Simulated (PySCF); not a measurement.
**C₅H₇FO₂: runs on many settings**

Aim: see how C₅H₇FO₂ (`O=C1CCOC[C@@H]1F`) answers to the choice of functional, basis, grid and SCF options, and what happens with inputs that are wrong on purpose.

The runs use PySCF 2.14.0, with density-fitted response routines of our own; the level of theory stands in each step. All values are computed, except where a source is named. Atoms count from 0, in the outputs and in this text.

## (1) The starting structure

15 atoms, charge 0, multiplicity 1; geometry from: GFN2-xTB.

Bonds of the start (Å): O0–C1 1.20, C1–C2 1.51, C2–C3 1.54, C3–O4 1.41, O4–C5 1.40, C5–C6 1.55, C6–F7 1.37, C6–C1 1.52, C2–H8 1.09, C2–H9 1.09, C3–H10 1.09, C3–H11 1.10, C5–H12 1.10, C5–H13 1.09, C6–H14 1.10.

## (2) Shielding tensors: CAM-B3LYP/IGLO-II

The job: settings as JSON, then the geometry in Å.

```
{"job": {"kind": "nmr", "xc": "CAM-B3LYP", "basis": "IGLO-II", "pop": false}, "charge": 0, "multiplicity": 1}
O     -0.793773     1.464548     1.530473
C     -0.537923     0.952852     0.476962
C     -1.423983    -0.042059    -0.236821
C     -0.622846    -1.337791    -0.459841
O      0.559039    -1.092010    -1.180676
C      1.425064    -0.226907    -0.503917
C      0.768025     1.153916    -0.280933
F      1.634188     1.959112     0.411756
H     -2.315443    -0.238551     0.358016
H     -1.714400     0.364404    -1.207007
H     -1.198466    -2.045662    -1.058789
H     -0.389833    -1.793942     0.513488
H      1.713971    -0.632601     0.477383
H      2.318222    -0.119626    -1.122753
H      0.573743     1.642307    -1.244907
```

Level: GIAO CAM-B3LYP/IGLO-II NMR shielding, non-relativistic, gas phase.

The run is started by

```sh
> OMP_NUM_THREADS=1 python probes_run.py task.json out
```

The driver reads the jobs from task.json and runs them one after another.

The log of the run:

```text
coarse grid: 13032 points
cycle   1  E = -444.7167848149  dE =  1.541e+00  |g| = 1.132e+00  |ddm| = 2.984e+00
cycle   2  E = -444.3302505648  dE =  3.865e-01  |g| = 1.912e+00  |ddm| = 2.246e+00
cycle   3  E = -444.9467427944  dE = -6.165e-01  |g| = 1.535e-01  |ddm| = 1.550e+00
cycle   4  E = -444.9493739815  dE = -2.631e-03  |g| = 1.046e-01  |ddm| = 1.465e-01
cycle   5  E = -444.9510870047  dE = -1.713e-03  |g| = 1.386e-02  |ddm| = 7.327e-02
cycle   6  E = -444.9511271245  dE = -4.012e-05  |g| = 5.643e-03  |ddm| = 1.370e-02
cycle   7  E = -444.9511339930  dE = -6.868e-06  |g| = 1.463e-03  |ddm| = 6.220e-03
final grid: 127664 points
cycle   8  E = -444.9622989604  dE = -4.867e-05  |g| = 5.964e-03  |ddm| = 2.030e-02
cycle   9  E = -444.9622940031  dE =  4.957e-06  |g| = 8.133e-03  |ddm| = 7.137e-03
cycle  10  E = -444.9623049474  dE = -1.094e-05  |g| = 9.985e-04  |ddm| = 4.933e-03
cycle  11  E = -444.9623050956  dE = -1.482e-07  |g| = 3.835e-04  |ddm| = 7.506e-04
cycle  12  E = -444.9623051183  dE = -2.269e-08  |g| = 1.070e-04  |ddm| = 3.291e-04
cycle  13  E = -444.9623051204  dE = -2.030e-09  |g| = 2.464e-05  |ddm| = 8.743e-05
cycle  14  E = -444.9623051205  dE = -1.498e-10  |g| = 6.827e-06  |ddm| = 3.517e-05
converged SCF energy = -444.9623051205

GIAO shielding tensors (ppm)
atom      isotropic    diamagn.    paramagn.     s11        s22        s33       span
  0 O     -312.046     396.556    -708.602   -913.342   -400.638    377.843   1291.185
  1 C      -22.146     248.451    -270.596   -112.255    -54.384    100.201    212.455
  2 C      140.419     249.545    -109.125    118.237    141.302    161.719     43.483
  3 C      113.746     241.933    -128.187     80.704     95.776    164.757     84.053
  4 O      284.987     391.633    -106.646    251.186    286.484    317.291     66.106
  5 C      110.321     243.553    -133.232     75.805     92.850    162.308     86.503
  6 C       90.875     244.769    -153.894     58.686     75.843    138.095     79.409
  7 F      408.206     467.887     -59.681    393.044    406.728    424.845     31.801
  8 H       30.100      30.739      -0.638     26.628     28.578     35.095      8.467
  9 H       29.731      30.673      -0.942     27.390     28.165     33.640      6.250
 10 H       27.877      29.158      -1.281     23.479     27.166     32.985      9.506
 11 H       28.596      30.103      -1.507     23.726     28.518     33.544      9.818
 12 H       28.681      30.179      -1.498     24.877     28.621     32.544      7.667
 13 H       27.624      29.215      -1.591     23.861     27.113     31.898      8.037
 14 H       27.114      29.866      -2.752     23.232     28.287     29.824      6.592
```

Run time: 40 s. Hardware: 1 thread of Arm Neoverse V1, shared host; peak memory 0.99 GiB.

Shifts follow as δ = σ(reference) − σ, with reference shieldings (ppm) from runs at the same level and on the same kind of geometry: ¹H TMS 32.23, ¹³C TMS 187.5, ¹⁹F CFCl3 192.7, ¹⁷O H2O 338.9. The references are single molecules in the gas phase, so shifts against H2O, NH3, PH3, H3PO4 or CFCl3 are not on the usual liquid scales and can be off by tens of ppm.

| atoms | environment | σ (ppm) | δ (ppm) |
| --- | --- | --- | --- |
| C1 | ketone carbonyl carbon | -22.1 | 209.6 |
| C6 | sp3 CH bonded to F, α to a carbonyl | 90.9 | 96.6 |
| C5 | sp3 CH2 bonded to O | 110.3 | 77.1 |
| C3 | sp3 CH2 bonded to O | 113.7 | 73.7 |
| C2 | sp3 CH2 α to a carbonyl | 140.4 | 47.0 |
| H14 | hydrogen on an sp3 CH bonded to F, α to a carbonyl | 27.11 | 5.11 |
| H13 | hydrogen on an sp3 CH2 bonded to O | 27.62 | 4.60 |
| H10 | hydrogen on an sp3 CH2 bonded to O | 27.88 | 4.35 |
| H11 | hydrogen on an sp3 CH2 bonded to O | 28.60 | 3.63 |
| H12 | hydrogen on an sp3 CH2 bonded to O | 28.68 | 3.54 |
| H9 | hydrogen on an sp3 CH2 α to a carbonyl | 29.73 | 2.49 |
| H8 | hydrogen on an sp3 CH2 α to a carbonyl | 30.10 | 2.12 |
| O0 | ketone oxygen | -312.0 | 651.0 |
| O4 | ether oxygen | 285.0 | 53.9 |
| F7 | fluorine on an sp3 carbon | 408.2 | -215.5 |

Ring of atoms C1, C2, C3, O4, C5, C6: NICS(0) -2.0, NICS(1) -1.8, NICS(1)zz 0.8 ppm (means of both faces). The ring holds saturated atoms, so no π current runs round it: these values come from its σ bonds, any local π bonds and neighbouring rings, and say nothing of aromaticity.

The fields below are evaluated on a grid from the run's orbitals.

Frontier orbitals at CAM-B3LYP/IGLO-II, with the share of their density that lies nearest to each atom:

| orbital | energy (eV) | lies on |
| --- | --- | --- |
| HOMO | -8.99 | O0 57 %; C2, C6 about 10 % each; C1 8 % |
| LUMO | 0.31 | C1 39 %; O0 29 % |

ELF in a plane through or near 5 of the atoms.

Ten even steps from '0' (0.00) to '9' (1.00):
```
0000000000000000000000000000
0000000000000000000000000000
0000000000000000000000000000
0000000000012222100000000000
0000000000135554200000000000
0000012310036765100353000000
0000157872025554216999700000
0000278684265336659999920000
0001378576488668648999710000
0000267744565324666542100000
0000000005874103775200000000
0000000123114224123542100000
0000014787226666437888600000
0000036887534675236898600000
0000003664102575001453100000
0000000120001353000000000000
0000000000000000000000000000
0000000000000000000000000000
0000000000000000000000000000
0000000000000000000000000000
```
The map spans 10.0 Å across and 9.6 Å up, centred on the molecule. Atoms in the plane (x, y in Å): C1 (0.0, 1.3), C3 (1.2, -0.8), C5 (-1.1, -1.0), F7 (-2.4, 1.0), H8 (2.1, 1.1).

log10 of the density (e/Å³) in the same plane.

Values, 10 rows by 14 columns:
```
-4.0 -4.0 -4.0 -4.0 -4.0 -4.0 -4.0 -4.0 -4.0 -4.0 -4.0 -4.0 -4.0 -4.0
-4.0 -4.0 -4.0 -4.0 -4.0 -2.8 -2.3 -2.2 -2.6 -3.5 -4.0 -4.0 -4.0 -4.0
-4.0 -4.0 -3.4 -2.5 -2.2 -1.5 -0.7 -0.6 -1.4 -2.2 -2.6 -3.1 -3.9 -4.0
-4.0 -3.2 -1.6 -0.3 -0.1 -0.9  0.0  0.2 -0.6 -0.7 -0.9 -1.8 -3.0 -4.0
-4.0 -2.8 -1.1  0.6  0.7  0.0  0.1  0.1  0.1  0.1 -0.4 -1.6 -2.8 -4.0
-4.0 -3.7 -2.2 -1.4 -0.8  0.1 -0.4 -0.8  0.1 -0.1 -1.1 -2.1 -3.2 -4.0
-4.0 -4.0 -2.8 -1.6 -0.4  0.3  0.0  0.1  0.1  0.0 -0.6 -1.7 -3.0 -4.0
-4.0 -4.0 -3.1 -2.1 -1.4 -1.2 -1.0 -0.7 -1.2 -1.4 -1.7 -2.4 -3.4 -4.0
-4.0 -4.0 -4.0 -3.5 -3.0 -3.0 -2.6 -2.5 -2.8 -3.2 -3.3 -3.8 -4.0 -4.0
-4.0 -4.0 -4.0 -4.0 -4.0 -4.0 -4.0 -4.0 -4.0 -4.0 -4.0 -4.0 -4.0 -4.0
```
The map spans 10.0 Å across and 9.6 Å up, centred on the molecule. Atoms in the plane (x, y in Å): C1 (0.0, 1.3), C3 (1.2, -0.8), C5 (-1.1, -1.0), F7 (-2.4, 1.0), H8 (2.1, 1.1).

On the surface of density 0.002 e/bohr³ the electrostatic potential runs from -1.75 V near O0 to 1.34 V near H14.

## (3) NMR shieldings: HCTH407/pcSseg-1

Settings changed since step 2:

```diff
@@ -1,2 +1,2 @@
-{"job": {"kind": "nmr", "xc": "CAM-B3LYP", "basis": "IGLO-II", "pop": false}, "charge": 0, "multiplicity": 1}
+{"job": {"kind": "nmr", "xc": "HCTH407", "basis": "pcSseg-1", "pop": false, "scf": {"damp": 0.2, "aux": "def2-qzvpp-jkfit"}}, "charge": 0, "multiplicity": 1}
 O     -0.793773     1.464548     1.530473
```

Method: GIAO HCTH407/pcSseg-1 NMR shielding, non-relativistic, gas phase.

The log of the run:

```text
damping 0.20 in the first 6 cycles
final grid: 127664 points
cycle   1  E = -444.6493608563  dE =  1.132e+00  |g| = 1.138e+00  |ddm| = 3.500e+00
cycle   2  E = -444.1090819536  dE =  5.403e-01  |g| = 1.995e+00  |ddm| = 3.017e+00
cycle   3  E = -443.3934090532  dE =  7.157e-01  |g| = 2.870e+00  |ddm| = 3.723e+00
cycle   4  E = -439.0955127478  dE =  4.298e+00  |g| = 4.808e+00  |ddm| = 1.080e+01
cycle   5  E = -432.1385203584  dE =  6.957e+00  |g| = 7.201e+00  |ddm| = 1.648e+01
cycle   6  E = -393.6519781016  dE =  3.849e+01  |g| = 1.311e+01  |ddm| = 2.322e+01
cycle   7  E = -313.9541742383  dE =  7.970e+01  |g| = 2.123e+01  |ddm| = 2.543e+01
cycle   8  E = -395.2837878991  dE = -8.133e+01  |g| = 9.744e+00  |ddm| = 4.085e+01
cycle   9  E = -360.6520079622  dE =  3.463e+01  |g| = 1.486e+01  |ddm| = 4.063e+01
cycle  10  E = -423.0653803917  dE = -6.241e+01  |g| = 7.922e+00  |ddm| = 1.595e+01
cycle  11  E = -441.4216835754  dE = -1.836e+01  |g| = 3.476e+00  |ddm| = 1.301e+01
cycle  12  E = -438.8825383947  dE =  2.539e+00  |g| = 4.782e+00  |ddm| = 5.849e+00
cycle  13  E = -444.5867585000  dE = -5.704e+00  |g| = 1.131e+00  |ddm| = 4.672e+00
cycle  14  E = -444.7063172669  dE = -1.196e-01  |g| = 9.914e-01  |ddm| = 1.764e+00
cycle  15  E = -444.8721294626  dE = -1.658e-01  |g| = 2.780e-01  |ddm| = 7.626e-01
cycle  16  E = -444.8849436495  dE = -1.281e-02  |g| = 7.286e-02  |ddm| = 2.313e-01
cycle  17  E = -444.8854515709  dE = -5.079e-04  |g| = 5.456e-02  |ddm| = 9.894e-02
cycle  18  E = -444.8860380366  dE = -5.865e-04  |g| = 1.059e-02  |ddm| = 4.106e-02
cycle  19  E = -444.8860556276  dE = -1.759e-05  |g| = 6.076e-03  |ddm| = 1.377e-02
cycle  20  E = -444.8860631330  dE = -7.505e-06  |g| = 1.026e-03  |ddm| = 6.008e-03
cycle  21  E = -444.8860633228  dE = -1.899e-07  |g| = 4.643e-04  |ddm| = 1.430e-03
cycle  22  E = -444.8860633709  dE = -4.806e-08  |g| = 1.198e-04  |ddm| = 4.692e-04
cycle  23  E = -444.8860633740  dE = -3.124e-09  |g| = 2.066e-05  |ddm| = 1.450e-04
cycle  24  E = -444.8860633741  dE = -8.367e-11  |g| = 6.352e-06  |ddm| = 2.525e-05
converged SCF energy = -444.8860633741

GIAO shielding tensors (ppm)
atom      isotropic    diamagn.    paramagn.     s11        s22        s33       span
  0 O     -284.142     397.488    -681.631   -847.323   -365.982    360.879   1208.202
  1 C      -15.557     249.466    -265.023   -100.082    -41.541     94.951    195.032
  2 C      136.302     254.052    -117.751    112.769    138.507    157.629     44.860
  3 C      108.170     246.010    -137.840     72.992     91.666    159.851     86.859
  4 O      259.231     395.281    -136.050    221.458    256.522    299.713     78.255
  5 C      104.991     246.936    -141.945     68.890     88.423    157.660     88.771
  6 C       88.319     249.564    -161.246     56.859     73.468    134.629     77.770
  7 F      388.601     468.980     -80.378    376.240    387.858    401.706     25.467
  8 H       29.544      30.481      -0.937     26.315     27.972     34.346      8.030
  9 H       29.063      30.609      -1.546     26.624     27.681     32.884      6.260
 10 H       27.133      28.310      -1.177     22.720     26.574     32.105      9.385
 11 H       27.943      30.285      -2.342     23.006     28.023     32.800      9.794
 12 H       28.002      30.210      -2.207     24.147     28.069     31.791      7.644
 13 H       26.901      28.273      -1.373     23.113     26.581     31.008      7.895
 14 H       26.465      30.034      -3.569     22.488     27.596     29.310      6.822
```

It took 44 s on 1 thread of Arm Neoverse V1, shared host; peak memory 0.63 GiB.

Key values: δ C1 199.2, C6 95.3, C5 78.6, C3 75.5, H14 5.21, H13 4.77 ppm.

(Continued in part 2 of 2.)
